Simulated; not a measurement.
# SrZrO3 (perovskite): a single-point run

The task is a single-point run on SrZrO3 (perovskite). The structure is shown as the input types it.

Method: DFT PBE, scalar-relativistic, plane waves, PAW.

## (1) The structure to begin with

It takes space group Pm-3m (No. 221, cubic). Conventional cell: a = 4.094 Å, b = 4.094 Å, c = 4.094 Å, α = 90.00°, β = 90.00°, γ = 90.00°. Sr (site symmetry m-3m) is surrounded by 12 O at 2.89 Å. Zr (site symmetry m-3m) is surrounded by 6 O at 2.05 Å. Around O (site symmetry 4/mmm) lie 2 Zr at 2.05 Å and 4 Sr at 2.89 Å.

The input asks for a charge of +0.5 e on the cell.

Coordinates:

```
CELL_PARAMETERS angstrom
4.09400 0.00000 0.00000
0.00000 4.09400 0.00000
0.00000 0.00000 4.09400
ATOMIC_POSITIONS crystal
Sr 0.00000 0.00000 0.00000
Zr 0.50000 0.50000 0.50000
O 0.00000 0.50000 0.50000
O 0.50000 0.50000 0.00000
O 0.50000 0.00000 0.50000
```

## (2) The run

File input.yaml:

```yaml
crystal:
  lattice:
    - [4.0940027329, 0.0, 0.0]
    - [0.0, 4.0940027329, 0.0]
    - [0.0, 0.0, 4.0940027329]
  atoms:
    - { symbol: Sr, position: [0.0, 0.0, 0.0] }
    - { symbol: Zr, position: [0.5, 0.5, 0.5] }
    - { symbol: O, position: [0.0, 0.5, 0.5] }
    - { symbol: O, position: [0.5, 0.5, 0.0] }
    - { symbol: O, position: [0.5, 0.0, 0.5] }
basis:
  ecutwfc: 420
  ecutrho_ratio: 4
kpoints:
  mp_grid: { grid: [6, 6, 6] }
hamiltonian:
  xc: pbe
scf:
  occupations: { method: gaussian, width: 0.05 }
  max_iter: 80
output:
  forces: true
  stress: true
total_charge: 0.5
```

Run with:

```console
$ dft run input.yaml --threads 4 --pin off --max-ram 8192MiB --backend cpu --events-out ev --progress --plain --runs-dir out
```

What happens when this is run?

This run ends as converged. It gives a pressure of 18 GPa, which is large; a structure far from rest gives such values too, whatever the setting.

The suspect setting: total_charge is 0.5. The typed charge changes the electron count, so this is no longer the system that was meant.

To check: delete total_charge (the default then holds).

Run times: of two timed runs behind this (inputs of 5 atoms), the shorter took 0.74 s of wall time and the longer 0.96 s, on 4 threads of Arm Neoverse V1. For example: PBE single point, 0.74 s. The hosts were shared, and the program was a development build.
